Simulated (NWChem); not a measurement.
# CH6N2 (methylhydrazine): B3LYP/6-31G(d) (spherical functions)

Aim: the electronic atomisation energy of CH6N2 (methylhydrazine) at B3LYP/6-31G* (spherical functions), from 4 runs. 

The results are computed with NWChem 7.3.0.

## (1) The system as given

The species is CH6N2 (9 atoms), typed as a singlet with charge 0. As SMILES, `CNN`. The coordinates come from a PBE0-D4/def2-TZVP relaxation.

Bond lengths: C1–N2 1.445 Å, N2–N3 1.412 Å, C1–H4 1.102 Å, C1–H5 1.093 Å, C1–H6 1.091 Å, N2–H7 1.015 Å, N3–H8 1.017 Å, N3–H9 1.011 Å. Some angles: C1–N2–N3 110.6°, C1–N2–H7 109.7°, N3–N2–H7 111.5°, N2–C1–H4 114.0°, N2–C1–H5 108.8°, N2–C1–H6 109.0°, N2–N3–H8 112.5°, N2–N3–H9 108.7°, H4–C1–H5 108.3°, H4–C1–H6 107.9°.

## (2) The energy at B3LYP/6-31G(d) (spherical functions) (run 1)

ch6n2.nw

```
start ch6n2
title "CH6N2"
memory stack 880 mb heap 220 mb global 1100 mb

geometry units angstrom noautosym nocenter noautoz
  C       -0.632300       0.772800      -0.416900
  N        0.617000       0.174400      -0.007000
  N        0.386900      -0.878100       0.905200
  H       -1.339400       0.063700      -0.877000
  H       -0.423200       1.566400      -1.138500
  H       -1.118900       1.213000       0.454700
  H        1.126500      -0.146800      -0.824300
  H        0.164900      -1.755100       0.439600
  H        1.218500      -1.010300       1.464200
end

basis spherical bse
  * library 6-31G*
end

dft
  xc b3lyp
  grid fine
  convergence energy 1e-08
  maxiter 100
  mulliken
  noprint "final vectors analysis"
end

task dft energy
```

Command:

```console
$ nwchem ch6n2.nw > ch6n2.out
```

The program printed:

```text
Northwest Computational Chemistry Package (NWChem) 7.3.0
             --------------------------------------------------------

           Job information
           ---------------

    nwchem branch   = 7.3.0
    use scalapack   = T
    input           = ch6n2.nw
    prefix          = ch6n2.
    data base       = ./ch6n2.db
    status          = startup
    nproc           =        1

           Memory information
           ------------------

[... 5 lines left out ...]
    hardfail = no
[... 124 lines left out ...]
  convergence criterion.
[... 40 lines left out ...]
          Spatial weights used:  Erf1
[... 31 lines left out ...]
 Total energy =    -151.003755
[... 40 lines left out ...]
         Total DFT energy =     -151.164468429655
[... 3 lines left out ...]
 Nuclear repulsion energy =       84.563485869253
[... 39 lines left out ...]
     Multipole analysis of the density
     ---------------------------------

     L   x y z        total         alpha         beta         nuclear
     -   - - -        -----         -----         ----         -------
     0   0 0 0     -0.000000    -13.000000    -13.000000     26.000000

     1   1 0 0      0.247841     -2.580183     -2.580183      5.408207
[... 8 lines of this table left out ...]
     2   0 0 2    -14.775876    -28.934936    -28.934936     43.093996

 Task  times  cpu:        3.6s     wall:        3.6s
 Total times  cpu:        3.6s     wall:        3.6s
```

Wall time 4.2 s (1 thread of AMD EPYC 9R45 (Zen 5), shared host); peak memory 0.11 GiB.

## (3) The C atom, same level (run 2)

job.nw

```
start job
memory stack 880 mb heap 220 mb global 1100 mb

geometry units angstrom noautosym nocenter noautoz
   C      0.000000     0.000000     0.000000
end

basis spherical bse
   C library 6-31G*
end

dft
   xc b3lyp
   mult 3
   grid fine
   convergence energy 1e-08
   iterations 100
   mulliken
   print low
end

task dft
```

Run the same way, it converges to -37.84469 Eh (log not shown).

Run 3 isn't shown in full; the table further down has it.

## (4) The N atom (run 4)

n.xyz

```xyz
1

N      0.000000     0.000000     0.000000
```

n.nw

```
start n
memory 2200 mb
geometry units angstroms noautosym nocenter noautoz
load format xyz n.xyz
end
basis spherical bse
N library 6-31G*
end
dft
xc b3lyp
mult 4
grid fine
convergence energy 1e-08
iterations 100
mulliken
print low
end
task dft energy
```

Command:

```console
$ nwchem n.nw > n.out
```

The program printed:

```text
Northwest Computational Chemistry Package (NWChem) 7.3.0
             --------------------------------------------------------

           Job information
           ---------------

    nwchem branch   = 7.3.0
    use scalapack   = T
    input           = n.nw
    prefix          = n.
    data base       = ./n.db
    status          = startup
    nproc           =        1

           Memory information
           ------------------

[... 5 lines left out ...]
    hardfail = no
[... 29 lines left out ...]
            Nuclear Dipole moment (a.u.)
[... 56 lines left out ...]
         Total DFT energy =      -54.582874871625
[... 1 line left out ...]
           Coulomb energy =       26.152547533521
[... 1 line left out ...]
 Nuclear repulsion energy =        0.000000000000
[... 25 lines left out ...]
    Atom       Charge   Shell Charges
 -----------   ------   -------------------------------------------------------
    1 N    7     7.00   2.00  0.96  1.86  1.04  1.14  0.00

     ------------------------------------------
      Spin Density - Lowdin Population Analysis
     ------------------------------------------

    Atom       Charge   Shell Charges
 -----------   ------   -------------------------------------------------------
    1 N    7     3.00   0.00  0.05  1.86 -0.05  1.14  0.00

     --------------------------
     Expectation value of S2:
     --------------------------
      <S2> =      3.7521 (Exact =     3.7500)

 Task  times  cpu:        0.1s     wall:        0.1s
 Total times  cpu:        0.1s     wall:        0.1s
```

It took 0.6 s on 1 thread of AMD EPYC 9R45 (Zen 5), shared host; peak memory 0.1 GiB.

## (5) All runs side by side

| run | level | partner | energy (Eh) | wall time |
| --- | --- | --- | --- | --- |
| 1 | B3LYP/6-31G* (spherical functions) | base | -151.164468 | 4.2 s |
| 2 | UB3LYP/6-31G* (spherical functions) | atoms | -37.844694 | 0.62 s |
| 3 | UB3LYP/6-31G* (spherical functions) | atoms | -0.500273 | 0.54 s |
| 4 | UB3LYP/6-31G* (spherical functions) | atoms | -54.582875 | 0.6 s |

## (6) Results

At B3LYP/6-31G* (spherical functions):

| quantity | value |
| --- | --- |
| N atom: total energy | -54.58287 Eh |
| N atom: ⟨S²⟩ | 3.752 |
| electronic atomisation energy | 31.358 eV |

In words: Taking the molecule apart into free atoms costs 31.36 eV (723 kcal/mol), before zero-point energy and without spin-orbit coupling. All runs together took 6 s, the longest 4.2 s.
